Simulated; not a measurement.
# SnGe2O3: one candidate of a structure search, part 4 of 4

Aim: relax a trial structure of SnGe2O3 and see where it ends.

DFT PBE, scalar-relativistic, plane waves, PAW. Earlier steps stand in the parts before.

**5. Changed: dispersion d3bj, occupations.method tetrahedron_uncorrected, width left out**

Contents of input.yaml:

```yaml
crystal:
  lattice:
    - [3.711124021, 0.0, 0.0]
    - [0.0, 3.711124021, 0.0]
    - [0.0, 0.0, 14.2224904216]
  atoms:
    - { symbol: Sn, position: [0.5, 0.0, 0.2475341545] }
    - { symbol: Sn, position: [0.0, 0.5, 0.7524658455] }
    - { symbol: Ge, position: [0.5, 0.0, 0.9094687624] }
    - { symbol: Ge, position: [0.5, 0.0, 0.5704200155] }
    - { symbol: Ge, position: [0.0, 0.5, 0.0905312376] }
    - { symbol: Ge, position: [0.0, 0.5, 0.4295799845] }
    - { symbol: O, position: [0.0, 0.0, 0.8379465969] }
    - { symbol: O, position: [0.0, 0.0, 0.1620534031] }
    - { symbol: O, position: [0.0, 0.0, 0.5] }
    - { symbol: O, position: [0.5, 0.5, 0.8379465969] }
    - { symbol: O, position: [0.5, 0.5, 0.1620534031] }
    - { symbol: O, position: [0.5, 0.5, 0.5] }
basis:
  ecutwfc: 420
kpoints:
  mp_grid: { grid: [8, 8, 2] }
hamiltonian:
  xc: pbe
  dispersion: d3bj
scf:
  occupations: { method: tetrahedron_uncorrected }
output:
  forces: true
  eigenvalues: true
  stress: true
```

On the command line:

```bash
> dft run input.yaml --threads 1 --pin off --max-ram 2560MiB --backend cpu --events-out ev --progress --plain --runs-dir out
```

Output, cut to the lines that bear on the results:

```text
Warning: RAYON_NUM_THREADS=1 ignored (pool sized by the plan → 1); use --threads N
band count auto-derived: 73 (N_el = 120.0; filled up to band 60; 72 by the electrons, moments and atoms)
[...]
Pseudopotentials: kind: paw
Pseudopotential: Sn, paw, valence charge 14, recommended cutoff 420 eV (normal), Sn.paw
Pseudopotential: Ge, paw, valence charge 14, recommended cutoff 420 eV (normal), Ge.paw
[...]
  atom   5  Ge    -0.00000000     0.00000000    -0.02528503
  atom   6  Ge    -0.00000000     0.00000000    -0.01375160
  atom   7  O      0.00000000     0.00000000    -0.00421743
  atom   8  O     -0.00000000     0.00000000     0.00421743
[...]
--- Stress (GPa, compression-positive) ---
       -1.905317       0.000000       0.000000
        0.000000      -1.905317       0.000000
        0.000000       0.000000      -1.886592
  P = ⅓ Tr σ = -1.8991 GPa (-18.991 kbar)
--- Band table (eV; the first three rows and the last of 30) ---
[...]
```

It took 25 s on 1 thread of Intel Xeon Platinum 8259CL at 2.50GHz (Skylake/Cascade Lake), shared host; peak memory 0.68 GiB.

```
    run     ending                                           energy change  pressure (GPa)  gap (eV)  force (eV/Å)  cycles     time
 step 4  converged                                                       0             0.0      1.13          0.01       -  2.3 min
variant  converged  -198.5 meV/atom (σ→0) (offset of the dispersion model)            -1.9      1.13          0.03       9     25 s
```

Changing the dispersion term and smearing moves the energy by -198.5 meV/atom (σ→0 values), and the pressure goes from 0.0 to -1.9 GPa.

**6. Outcome**

This closing draws on all 4 parts. Changes of volume or cell count from the first structure of part 1.

```
                                                                       quantity                                                                       value
                                         symmetry at the end (tolerance 0.02 Å)                                                space group P4/nmm (No. 129)
                                                              conventional cell  a = 3.711 Å, b = 3.711 Å, c = 14.222 Å, α = 90.00°, β = 90.00°, γ = 90.00°
                                                                         volume                                                               16.32 Å³/atom
energy over the elements (uncorrected; H, N, O, F and Cl as molecules), grey Sn                                                               -1.11 eV/atom
                                                                gap on the mesh                                                                     1.13 eV
```

The space group P4/nmm (No. 129) is kept, and the volume per atom grows by 4.4 % from the first guess. A negative formation energy is needed for stability but isn't enough; other structures and compounds were not set against it here. No finished test with a distortion of lower symmetry is shown, so the end may be a saddle point.
